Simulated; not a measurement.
# CH6AlFSSi: energies of removing a hydrogen, by script

Wanted for CH6AlFSSi: energies of removing a hydrogen.

Program: an electronic-structure code through its Python package. Level of theory: B3LYP+D4/def2-TZVP. These are calculated values, not measurements.

**1. Starting point**

Bond lengths: F1–C2 1.319 Å, C2–Si3 1.858 Å, C2–Al4 2.005 Å, Al4–S5 2.330 Å, C2–H6 1.122 Å, Si3–H7 1.520 Å, Si3–H8 1.407 Å, Si3–H9 1.522 Å, Al4–H10 1.524 Å, S5–H11 1.401 Å. Angles (14 of 16 angles, heavy atoms first): F1–C2–Si3 107.7°, F1–C2–Al4 112.2°, Si3–C2–Al4 109.6°, C2–Al4–S5 116.9°, F1–C2–H6 109.0°, Si3–C2–H6 111.1°, Al4–C2–H6 107.3°, C2–Si3–H7 108.4°, C2–Si3–H8 110.8°, C2–Si3–H9 108.8°, C2–Al4–H10 122.1°, S5–Al4–H10 120.9°, Al4–S5–H11 90.5°, H7–Si3–H8 109.5°.

The script holds or builds the structure itself.

**2. Script**

ch6alfssi.py reads:

```python
"""X-H bond energies of CH6AlFSSi without relaxation."""

import dft


def total_energy(molecule, charge=0, unpaired=0):
    calc = (
        molecule.calculation()
        .basis(gaussian="def2-TZVP")
        .functional("b3lyp", dispersion="d4")
    )
    if charge:
        calc = calc.charge(charge)
    if unpaired:
        calc = calc.spin("collinear", total=unpaired)
    return calc.run(threads=1, pin="off").report["free_energy_ev"]

def without(molecule, index):
    rest = dft.Crystal.molecule()
    for i, site in enumerate(molecule.cartesian_sites):
        if i != index:
            rest = rest.atom(site.symbol, site.position_ang)
    return rest

geometry_ang = [
    ("F", (-1.1378, 1.5274, 0.8396)),
    ("C", (0.0165, 0.941, 0.5867)),
    ("Si", (-0.0364, -0.7589, 1.3353)),
    ("Al", (0.3794, 0.7973, -1.3798)),
    ("S", (-1.1613, -0.4022, -2.6519)),
    ("H", (0.8429, 1.5539, 1.0337)),
    ("H", (1.3086, -1.4273, 1.1033)),
    ("H", (-1.0535, -1.5332, 0.747)),
    ("H", (-0.2163, -0.6267, 2.8407)),
    ("H", (1.5852, 1.4624, -2.032)),
    ("H", (-0.462, -1.5905, -2.4021)),
]
system = dft.Crystal.molecule()
for symbol, xyz in geometry_ang:
    system = system.atom(symbol, xyz)

whole = total_energy(system, 0)
hydrogen = total_energy(dft.Crystal.molecule().atom("H", (0, 0, 0)), 0, 1)
print(f"E(molecule) = {whole:.5f} eV, E(H) = {hydrogen:.5f} eV")
for index in [5, 8, 9]:
    radical = total_energy(without(system, index), 0, 1)
    print(f"H{index}: homolysis {(radical + hydrogen - whole):.3f} eV")
    anion = total_energy(without(system, index), -1)
    print(f"H{index}: loss of a proton {(anion - whole):.3f} eV")
```

**3. What the engine is handed**

The engine receives this input (first run):

```yaml
crystal:
  periodic: [false, false, false]
  atoms:
    - { symbol: F, position_ang: [-1.1378, 1.5274, 0.8396] }
    - { symbol: C, position_ang: [0.0165, 0.941, 0.5867] }
    - { symbol: Si, position_ang: [-0.0364, -0.7589, 1.3353] }
    - { symbol: Al, position_ang: [0.3794, 0.7973, -1.3798] }
    - { symbol: S, position_ang: [-1.1613, -0.4022, -2.6519] }
    - { symbol: H, position_ang: [0.8429, 1.5539, 1.0337] }
    - { symbol: H, position_ang: [1.3086, -1.4273, 1.1033] }
    - { symbol: H, position_ang: [-1.0535, -1.5332, 0.747] }
    - { symbol: H, position_ang: [-0.2163, -0.6267, 2.8407] }
    - { symbol: H, position_ang: [1.5852, 1.4624, -2.032] }
    - { symbol: H, position_ang: [-0.462, -1.5905, -2.4021] }
basis:
  gaussian:
    orbitals: def2-TZVP
hamiltonian:
  xc: b3lyp
  dispersion: d4
```

**4. The run**

The run is started by

```console
$ python ch6alfssi.py
```

The log of the run:

```text
E(molecule) = -29166.05978 eV, E(H) = -13.66431 eV
H5: homolysis 4.356 eV
H5: loss of a proton 16.705 eV
H8: homolysis 3.972 eV
H8: loss of a proton 16.127 eV
H9: homolysis 3.525 eV
H9: loss of a proton 15.891 eV
```

Run time: 94 s. Hardware: 1 thread of Arm Neoverse V1, shared host; peak memory 0.7 GiB.

**5. What changed from run to run**

The engine's inputs for some of the other runs:

Run 4, against run 1:

```diff
@@ -9 +8,0 @@
-    - { symbol: H, position_ang: [0.8429, 1.5539, 1.0337] }
@@ -20,0 +20 @@
+total_charge: -1.0
```

Run 6, against run 1:

```diff
@@ -12 +11,0 @@
-    - { symbol: H, position_ang: [-0.2163, -0.6267, 2.8407] }
@@ -20,0 +20 @@
+total_charge: -1.0
```

Run 8, against run 1:

```diff
@@ -13 +12,0 @@
-    - { symbol: H, position_ang: [1.5852, 1.4624, -2.032] }
@@ -20,0 +20 @@
+total_charge: -1.0
```

**6. What the script built**

Run 8 starts from these 10 atoms:

```xyz
10

F    -1.138    1.527    0.840
C     0.017    0.941    0.587
Si   -0.036   -0.759    1.335
Al    0.379    0.797   -1.380
S    -1.161   -0.402   -2.652
H     0.843    1.554    1.034
H     1.309   -1.427    1.103
H    -1.054   -1.533    0.747
H    -0.216   -0.627    2.841
H    -0.462   -1.591   -2.402
```

**7. The runs side by side**

The 8 runs, in the order started:

```csv
run,system,unpaired or total moment,energy (eV),<S²>,SCF cycles,CPU time (s)
1,CH6AlFSSi,not set,-29166.0598,0.00,17,9
2,H,1,-13.6643,0.75,8,0.06
3,CH5AlFSSi,1,-29148.0395,0.75,21,19
4,"CH5AlFSSi, charge -1",not set,-29149.3544,0.00,20,9
5,CH5AlFSSi,1,-29148.4232,0.75,20,19
6,"CH5AlFSSi, charge -1",not set,-29149.9328,0.00,18,8.7
7,CH5AlFSSi,1,-29148.8705,0.75,21,20
8,"CH5AlFSSi, charge -1",not set,-29150.1685,0.00,18,8.8
```

Totals carry meaning only in balanced differences at one level of theory.

**8. Outcome**

| quantity | value |
| --- | --- |
| weakest bond to hydrogen among those tried (homolysis) | H9 (counted from 0), 3.525 eV |
| easiest loss of a proton among those tried | H9, 15.891 eV |
| runs compared | 8 |

What this shows: Atoms are numbered as in the script, from 0. The fragments aren't relaxed and zero-point energy is left out, so these aren't bond dissociation enthalpies. Losing a bare proton in the gas phase costs far more than homolysis, as charges must be parted. All 8 runs converged (8 to 21 cycles). Reading the output:
- The geometry is a force-field or estimated start, not a minimum of this method, and the basis set is short of its limit. All parts are taken at fixed geometry, without zero-point energy.
- b3lyp holds the VWN-RPA fit, as in Gaussian; the form of ORCA and Turbomole is b3lyp5.
- Anions want diffuse functions, which this basis lacks.
